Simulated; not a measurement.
# B: candidate structures, part 4 of 4

Which of 2 starting structures gives the lowest energy for B? Each is relaxed alike.

DFT r2SCAN, scalar-relativistic, plane waves, PAW. The steps go on from the part before.

## 8. Relaxing cell and atoms (candidate B)

input.yaml reads:

```yaml
crystal:
  lattice:
    - [3.0060898403, 0.0, 0.0]
    - [-1.5030449202, 2.6033501678, 0.0]
    - [0.0, 0.0, 1.9348398226]
  atoms:
    - { symbol: B, position: [0.3333333333, 0.6666666667, 0.0] }
    - { symbol: B, position: [0.6666666667, 0.3333333333, 0.0] }
basis:
  ecutwfc: 500
kpoints:
  mp_grid: { grid: [21, 21, 28] }
hamiltonian:
  xc: r2scan
scf:
  occupations: { method: gaussian, width: 0.1 }
output:
  forces: true
  stress: true
  eigenvalues: true
relax:
  adjacent_minimum: "off"
  f_tol: 0.01
  max_steps: 80
  cell: { stress_tol: 0.05 }
```

The program printed:

```text
Warning: RAYON_NUM_THREADS=1 ignored (pool sized by the plan → 1); use --threads N
Engine: dft, x86_64-unknown-linux-gnu
Pseudopotentials: kind: paw
Pseudopotential: B, paw, valence charge 3, recommended cutoff 500 eV (meta_gga), B.paw
Functional definition: r2SCAN
  parameter k0 = 0.174
  parameter k1 = 0.065
  parameter a1 = 4.9479
  exchange = r2scan_x(k0 = k0, k1 = k1, a1 = a1)
  correlation = r2scan_c
Crystal: 2 atoms, lattice volume = 15.142 Å³
Basis set: ecut = 500 eV, 379 PW (Γ), exchange–correlation on 96×96×60 points (64 copies of the dense FFT grid, shifted against one another)
Bands: 7, of which v1, the nominal top of the filled ones, is band 3 counted from 1 (2 counted from 0)
Symmetry: 24 space group operations
Space group: P6/mmm (ITA 191), of the structure as read, at distance tolerance 2.5e-5 Å
k-points: 720 of 12348
Non-local potential: B, projectors of the file, l = 0: 2, l = 1: 2, l = 2: 1
PAW form: soft (Blöchl's): semilocal exchange-correlation on the pseudo side does not see the compensation charge
PAW frozen core: B, regenerated for the run's functional (the file was generated under x = pbe(κ = 0.804, μ = 0.2195149727645171), c = pbe(β = 0.06672455060314922))
PAW one-centre angular grid: B, 302 points (default); XC on 160 Gauss nodes
Initial density: superposition of atomic densities (neutral atoms: chi_scale 0, normalization atom), corrected by the library's trained network
Initial wavefunctions: pseudopotential atomic-orbital guess
Functional: x = r2scan, c = r2scan; τ floored in thin density (d = 2e-4 eV/Å³)
SCF iter   1: F=—  HF=-311.481536 eV  |F-HF|=—  |Δ(HF+E_count)|=         —  Δρ=4.69e-3  dr2=1.88e-3  dr2_τ=1.82e-1  ethr=1.77e-3  ⟨swp⟩=4.7  Hψ=35543  notcnv=0
preconditioner: auto → none  [metal: Δε(μ)=0.004 eV  Ē_g=15.197 eV  σ=0.100 eV  W_gap=0.02  n_scr=0 (ndim 8)  ℏωp=23.4 eV  f_vac=0.000  D(μ)=0.52/eV (n_scr^D=6)]
SCF iter   2: F=—  HF=-311.522558 eV  |F-HF|=—  |Δ(HF+E_count)|=   4.10e-2  Δρ=3.28e-3  dr2=7.75e-4  dr2_τ=1.16e-5  ethr=3.14e-5  ⟨swp⟩=2.0  Hψ=15777  notcnv=0  defer=63
SCF iter   3: F=—  HF=-311.522830 eV  |F-HF|=—  |Δ(HF+E_count)|=   2.71e-4  Δρ=9.41e-4  dr2=6.73e-5  dr2_τ=4.84e-6  ethr=1.29e-5  ⟨swp⟩=2.5  Hψ=7042  notcnv=0  defer=63
SCF iter   4: F=—  HF=-311.522854 eV  |F-HF|=—  |Δ(HF+E_count)|=   2.39e-5  Δρ=1.95e-4  dr2=2.55e-6  dr2_τ=5.07e-8  ethr=1.12e-6  ⟨swp⟩=2.0  Hψ=6815  notcnv=0  defer=63
iter 5 did not close the SCF: its close was put off for the readings that it lacked (scf_convergence_deferred on its scf_iter line)
SCF iter   5: F=-311.522855 eV  HF=-311.522855 eV  |F-HF|=2.78e-8  |Δ(HF+E_count)|=   1.72e-6  Δρ=3.09e-5  dr2=6.97e-8  dr2_τ=1.19e-9  ethr=4.25e-8  ⟨swp⟩=2.0  Hψ=7036  notcnv=0  defer=63
SCF iter   6: F=-311.522855 eV  HF=-311.522855 eV  |F-HF|=1.61e-10  |Δ(HF+E_count)|=   3.22e-8  Δρ=1.66e-6  dr2=1.72e-10  dr2_τ=9.41e-12  ethr=1.16e-9  ⟨swp⟩=2.5  Hψ=18776  notcnv=0
SCF 1 converged in 6 iterations: F = -311.522855 eV  dr2 = 1.72e-10
relax step   1: F+E_penalty+E_count = -311.52285526 eV  Δ(F+E_penalty+E_count) = +0.000e0 eV  max|allowed force component| = 2.591e-16 eV/Å  Δτ_max = 0.0000 Å  P = +0.491 GPa  Ω = 15.142 Å³  (6 SCF iters, dr2 threshold 1.00e-7 eV, accepted)
Crystal: 2 atoms, lattice volume = 15.164 Å³
Initial density: handed on by an earlier stage of this run
Initial wavefunctions: those handed on with the density
iter 1 solved again at ethr=2.83e-7 eV; its pass at ethr=3.10e-3 eV (dr2=1.70e-5 eV) is discarded
SCF iter   1: F=—  HF=-311.523037 eV  |F-HF|=—  |Δ(HF+E_count)|=         —  Δρ=3.74e-4  dr2=1.77e-5  dr2_τ=3.45e-6  ethr=2.83e-7  ⟨swp⟩=2.0  Hψ=43228  notcnv=0
preconditioner: auto → none  [metal: Δε(μ)=0.013 eV  Ē_g=15.178 eV  σ=0.100 eV  W_gap=0.07  n_scr=0 (ndim 8)  ℏωp=23.4 eV  f_vac=0.000  D(μ)=0.52/eV (n_scr^D=6)]
SCF iter   2: F=—  HF=-311.523039 eV  |F-HF|=—  |Δ(HF+E_count)|=   1.81e-6  Δρ=1.65e-4  dr2=3.30e-6  dr2_τ=1.56e-8  ethr=2.83e-7  ⟨swp⟩=1.0  Hψ=5040  notcnv=0
SCF iter   3: F=-311.523038 eV  HF=-311.523038 eV  |F-HF|=4.58e-9  |Δ(HF+E_count)|=   5.47e-7  Δρ=6.65e-6  dr2=1.66e-9  dr2_τ=1.90e-10  ethr=3.33e-9  ⟨swp⟩=3.1  Hψ=16802  notcnv=0
SCF 2 converged in 3 iterations: F = -311.523038 eV  dr2 = 1.66e-9
relax step   2: F+E_penalty+E_count = -311.52303835 eV  Δ(F+E_penalty+E_count) = -1.831e-4 eV  max|allowed force component| = 2.405e-16 eV/Å  Δτ_max = 0.0000 Å  P = +0.318 GPa  Ω = 15.164 Å³  energy of the carried Pulay correction = -2.863e-6 eV  (3 SCF iters, dr2 threshold 2.00e-7 eV, accepted)
Crystal: 2 atoms, lattice volume = 15.206 Å³
iter 1 solved again at ethr=3.53e-6 eV; its pass at ethr=3.10e-3 eV (dr2=2.12e-4 eV) is discarded
SCF iter   1: F=—  HF=-311.523303 eV  |F-HF|=—  |Δ(HF+E_count)|=         —  Δρ=1.40e-3  dr2=2.22e-4  dr2_τ=1.78e-5  ethr=3.53e-6  ⟨swp⟩=2.0  Hψ=44334  notcnv=0
preconditioner: auto → none  [metal: Δε(μ)=0.009 eV  Ē_g=15.148 eV  σ=0.100 eV  W_gap=0.05  n_scr=0 (ndim 8)  ℏωp=23.3 eV  f_vac=0.000  D(μ)=0.52/eV (n_scr^D=6)]
SCF iter   2: F=—  HF=-311.523288 eV  |F-HF|=—  |Δ(HF+E_count)|=   1.51e-5  Δρ=6.16e-4  dr2=4.12e-5  dr2_τ=2.06e-7  ethr=3.53e-6  ⟨swp⟩=1.0  Hψ=5040  notcnv=0
SCF iter   3: F=—  HF=-311.523281 eV  |F-HF|=—  |Δ(HF+E_count)|=   7.36e-6  Δρ=2.18e-5  dr2=1.69e-8  dr2_τ=1.36e-9  ethr=3.33e-9  ⟨swp⟩=4.8  Hψ=26339  notcnv=0
SCF iter   4: F=-311.523281 eV  HF=-311.523281 eV  |F-HF|=4.16e-9  |Δ(HF+E_count)|=   4.87e-8  Δρ=6.72e-6  dr2=1.52e-9  dr2_τ=8.75e-11  ethr=2.81e-10  ⟨swp⟩=1.2  Hψ=14463  notcnv=0
SCF 3 converged in 4 iterations: F = -311.523281 eV  dr2 = 1.52e-9
relax step   3: F+E_penalty+E_count = -311.52328078 eV  Δ(F+E_penalty+E_count) = -2.424e-4 eV  max|allowed force component| = 4.163e-16 eV/Å  Δτ_max = 0.0000 Å  P = +0.234 GPa  Ω = 15.206 Å³  energy of the carried Pulay correction = -8.809e-6 eV  (4 SCF iters, dr2 threshold 2.00e-7 eV, accepted)
Crystal: 2 atoms, lattice volume = 15.240 Å³
iter 1 solved again at ethr=1.68e-7 eV; its pass at ethr=3.10e-3 eV (dr2=1.01e-5 eV) is discarded
SCF iter   1: F=—  HF=-311.523267 eV  |F-HF|=—  |Δ(HF+E_count)|=         —  Δρ=2.67e-4  dr2=9.97e-6  dr2_τ=7.05e-6  ethr=1.68e-7  ⟨swp⟩=1.0  Hψ=41298  notcnv=0
preconditioner: auto → none  [metal: Δε(μ)=0.008 eV  Ē_g=15.126 eV  σ=0.100 eV  W_gap=0.05  n_scr=0 (ndim 8)  ℏωp=23.3 eV  f_vac=0.000  D(μ)=0.52/eV (n_scr^D=6)]
SCF iter   2: F=—  HF=-311.523277 eV  |F-HF|=—  |Δ(HF+E_count)|=   1.04e-5  Δρ=1.27e-4  dr2=2.27e-6  dr2_τ=2.71e-8  ethr=1.66e-7  ⟨swp⟩=2.0  Hψ=7141  notcnv=0
SCF iter   3: F=-311.523277 eV  HF=-311.523277 eV  |F-HF|=2.34e-9  |Δ(HF+E_count)|=   2.65e-7  Δρ=1.03e-5  dr2=1.49e-8  dr2_τ=3.84e-10  ethr=3.33e-9  ⟨swp⟩=2.8  Hψ=17742  notcnv=0
SCF 4 converged in 3 iterations: F = -311.523277 eV  dr2 = 1.49e-8
relax step   4: F+E_penalty+E_count = -311.52327667 eV  Δ(F+E_penalty+E_count) = +4.109e-6 eV  max|allowed force component| = 2.591e-16 eV/Å  Δτ_max = 0.0000 Å  P = -0.242 GPa  Ω = 15.240 Å³  energy of the carried Pulay correction = -1.261e-5 eV  (3 SCF iters, dr2 threshold 2.00e-7 eV, rejected (line search))
Crystal: 2 atoms, lattice volume = 15.222 Å³
iter 1 solved again at ethr=4.89e-8 eV; its pass at ethr=3.10e-3 eV (dr2=2.93e-6 eV) is discarded
SCF iter   1: F=—  HF=-311.523290 eV  |F-HF|=—  |Δ(HF+E_count)|=         —  Δρ=1.37e-4  dr2=2.89e-6  dr2_τ=2.05e-6  ethr=4.89e-8  ⟨swp⟩=1.0  Hψ=41268  notcnv=0
preconditioner: auto → none  [metal: Δε(μ)=0.008 eV  Ē_g=15.139 eV  σ=0.100 eV  W_gap=0.04  n_scr=0 (ndim 8)  ℏωp=23.3 eV  f_vac=0.000  D(μ)=0.52/eV (n_scr^D=6)]
SCF iter   2: F=—  HF=-311.523293 eV  |F-HF|=—  |Δ(HF+E_count)|=   3.18e-6  Δρ=6.56e-5  dr2=6.58e-7  dr2_τ=7.36e-9  ethr=4.82e-8  ⟨swp⟩=2.0  Hψ=7147  notcnv=0
SCF iter   3: F=—  HF=-311.523293 eV  |F-HF|=—  |Δ(HF+E_count)|=   2.78e-7  Δρ=5.25e-6  dr2=4.14e-9  dr2_τ=1.14e-10  ethr=1.10e-8  ⟨swp⟩=2.0  Hψ=7192  notcnv=0
SCF iter   4: F=—  HF=-311.523293 eV  |F-HF|=—  |Δ(HF+E_count)|=  4.86e-10  Δρ=9.17e-7  dr2=5.09e-11  dr2_τ=2.85e-12  ethr=6.90e-11  ⟨swp⟩=2.0  Hψ=6974  notcnv=0
SCF iter   5: F=-311.523293 eV  HF=-311.523293 eV  |F-HF|=6.82e-13  |Δ(HF+E_count)|=  4.16e-11  Δρ=8.30e-8  dr2=3.28e-13  dr2_τ=1.77e-14  ethr=1.00e-12  ⟨swp⟩=5.4  Hψ=16269  notcnv=0
SCF 5 converged in 5 iterations: F = -311.523293 eV  dr2 = 3.28e-13
relax step   5: F+E_penalty+E_count = -311.52329282 eV  Δ(F+E_penalty+E_count) = -1.204e-5 eV  max|allowed force component| = 7.401e-17 eV/Å  Δτ_max = 0.0000 Å  P = +0.007 GPa  Ω = 15.222 Å³  energy of the carried Pulay correction = -1.053e-5 eV  (5 SCF iters, accepted)
Initial wavefunctions: pseudopotential atomic-orbital guess (no wavefunctions were taken with the density)
iter 1 solved again at ethr=2.30e-8 eV; its pass at ethr=3.10e-3 eV (dr2=1.38e-6 eV) is discarded
SCF iter   1: F=—  HF=-311.523304 eV  |F-HF|=—  |Δ(HF+E_count)|=         —  Δρ=6.63e-6  dr2=5.48e-10  dr2_τ=2.03e-9  ethr=2.30e-8  ⟨swp⟩=3.2  Hψ=51808  notcnv=0
preconditioner: auto → none  [metal: Δε(μ)=0.008 eV  Ē_g=15.138 eV  σ=0.100 eV  W_gap=0.04  n_scr=0 (ndim 8)  ℏωp=23.3 eV  f_vac=0.000  D(μ)=0.52/eV (n_scr^D=6)]
SCF iter   2: F=—  HF=-311.523304 eV  |F-HF|=—  |Δ(HF+E_count)|=   8.83e-8  Δρ=3.40e-6  dr2=1.44e-10  dr2_τ=7.00e-11  ethr=9.13e-12  ⟨swp⟩=2.1  Hψ=7304  notcnv=0
SCF iter   3: F=-311.523304 eV  HF=-311.523304 eV  |F-HF|=4.04e-12  |Δ(HF+E_count)|=   2.52e-9  Δρ=1.59e-7  dr2=1.19e-12  dr2_τ=9.71e-14  ethr=1.00e-12  ⟨swp⟩=4.1  Hψ=21064  notcnv=0
SCF 6 converged in 3 iterations: F = -311.523304 eV  dr2 = 1.19e-12
relax step   6: F+E_penalty+E_count = -311.52330376 eV  Δ(F+E_penalty+E_count) = -1.094e-5 eV  max|allowed force component| = 2.035e-16 eV/Å  Δτ_max = 0.0000 Å  P = +0.008 GPa  Ω = 15.222 Å³  stress off target by 7.96e-3 GPa  SCF on the basis re-selected at this cell (its energy is not comparable with the rows above)  (3 SCF iters)
basis re-selected at this cell: Δ(F+E_penalty+E_count) = -1.094e-5 eV, ΔP = +0.001 GPa vs the last step (what re-selecting the basis moved, of the pressure what is left beyond the Pulay correction that the steps carried, after the strain that the cell walked since its last selection, with what the two solves' SCF thresholds leave and, on support functions, any second-order correction that the steps lacked; it is no measure of the basis error at this ecutwfc). This SCF's stress stands 7.96e-3 GPa from its target on what of the cell is left free (relax.cell.stress_tol is 5.00e-2 GPa) and its largest allowed force component is 2.04e-16 eV/Å (relax.f_tol is 1.00e-2 eV/Å): within both
SCF converged after 3 iterations
Free energy (F): -311.523304 eV
Harris-Foulkes:  -311.523304 eV  (|F-HF|=4.04e-12)
Internal energy: -311.520683 eV  (E = F + TS)
E sigma→0 (E₀):  -311.521994 eV
Entropy (-TS):   -0.002620 eV (-1.310 meV/atom)
Fermi energy:    8.452568 eV
--- Per-component energies (eV) ---
  E_band       = 13.749883
  E_kinetic    = 93.426948
  E_local      = -37.560808  (includes V_loc(G=0)·N_el)
  E_nonlocal   = 24.241222
  E_hartree    = 8.054613
  E_xc         = -61.496798
  E_vxc        = -80.876072  (∫ρ·V_xc dr)
  E_paw        = -160.042320  (= ΣΔE_a)
  E_vpaw       = -5.548796  (= ΣTr[D̂ρ^β])
  E_aug_tail   = -0.000003  (compensation charges beyond the density's cutoff)
  E_vtau       = 3.958161  (kinetic-family band-sum trace: ∫τ·v_τ [+ j·A + Jᵃ·Aᵃ] dr)
  E_ewald      = -178.106654
  E_core_change = -0.036884  (= ΣΔE_core)
  E_smearing   = -0.002620  (= −TS)
  E_closure    = 0.000000  (closes the sum)
  Σ components = -311.523304   (vs F -311.523304, Δ=0.00e0)
--- Forces (eV/Å), atoms counted from 1 ---
  atom   1  B      0.00000000     0.00000000     0.00000000
  atom   2  B     -0.00000000    -0.00000000     0.00000000
  max |Σ_I F_I| component: 3.70e-17 eV/Å
--- Stress (GPa, compression-positive) ---
        0.007964       0.000000       0.000000
       -0.000000       0.007964       0.000000
        0.000000       0.000000       0.007224
  P = ⅓ Tr σ = 0.0077 GPa (0.077 kbar)
--- Band table (eV; the first three rows and the last of 720) ---
  k-point 0: bands = ["-7.1047", "6.8782", "6.8782", "14.5279", "14.5279", "14.7143", "21.7339"]
  k-point 1: bands = ["-7.0618", "6.9203", "6.9203", "14.5735", "14.5735", "14.7042", "21.1648"]
  k-point 2: bands = ["-6.9332", "7.0462", "7.0462", "14.6744", "14.7098", "14.7098", "19.9391"]
  k-point 719: bands = ["5.5034", "5.5034", "6.5491", "6.5491", "6.9521", "16.9620", "26.9923"]
--- Relaxed structure (5 steps of the walk, 4 accepted, 1 SCFs on fresh bases) ---
  F+E_penalty+E_count = -311.52330376 eV   max|allowed force component| = 2.035e-16 eV/Å   (the final SCF, on the basis selected at the relaxed cell)
  cell:  # Å, volume = 15.2218 Å³
    - [3.0042166207268273, 2.8849556571993977e-11, 0.0]
    - [-1.502108310388398, 2.6017279120064476, 0.0]
    - [0.0, 0.0, 1.9474754386492754]
  atoms:
    - { symbol: B, position: [0.3333333333333333, 0.6666666666666666, 0.0] }
    - { symbol: B, position: [0.6666666666666665, 0.33333333333333337, 0.0] }
```

It took 33 s on 1 thread of an x86-64 CPU, shared host; peak memory 0.62 GiB.

Step by step:

```csv
step,energy from step 1 (eV/cell),largest force component (eV/Å),pressure (GPa),volume (Å³)
1,0.0000,0.0000,0.49,15.14
2,-0.0002,0.0000,0.32,15.16
3,-0.0004,0.0000,0.23,15.21
4,-0.0004,0.0000,-0.24,15.24
5,-0.0004,0.0000,0.01,15.22
6,-0.0004,0.0000,0.01,15.22
```

Step 1 is the start. Step 6 repeats the geometry before it on a plane-wave basis chosen anew for that cell, so its energy need not be comparable with the rows above.

|  | before | after | change |
| --- | --- | --- | --- |
| a (Å) | 3.006 | 3.004 | -0.1 % |
| b (Å) | 3.006 | 3.004 | -0.1 % |
| c (Å) | 1.935 | 1.947 | +0.7 % |
| volume (Å³/atom) | 7.57 | 7.61 | +0.5 % |
| shortest distance (Å) | 1.736 | 1.734 | -0.1 % |
| space group (0.01 Å) | P6/mmm | P6/mmm | same |

Forces and stress were held to the start's 24 operations: a distortion of lower symmetry was not tested.

## 9. What came out

What follows sums up all 4 parts. Changes of volume or cell count from the first structure of part 1.

| candidate | start | space group at the end | atoms | volume (Å³/atom) | energy above the lowest (meV/atom) | gap on the mesh (eV) |
| --- | --- | --- | --- | --- | --- | --- |
| A | alpha-gallium type (Cmce, No. 64) | Cmce | 4 | 6.38 | 0.0 | 0.00 |
| B | lonsdaleite type (P6_3/mmc, No. 194) | P6/mmm | 2 | 7.61 | 487.9 | 0.00 |

**Reading.** A (Cmce) is lowest, 488 meV/atom under B. Other structures, not tried here, may lie lower. Candidate B ended in another space group than at the start: P6_3/mmc to P6/mmm.
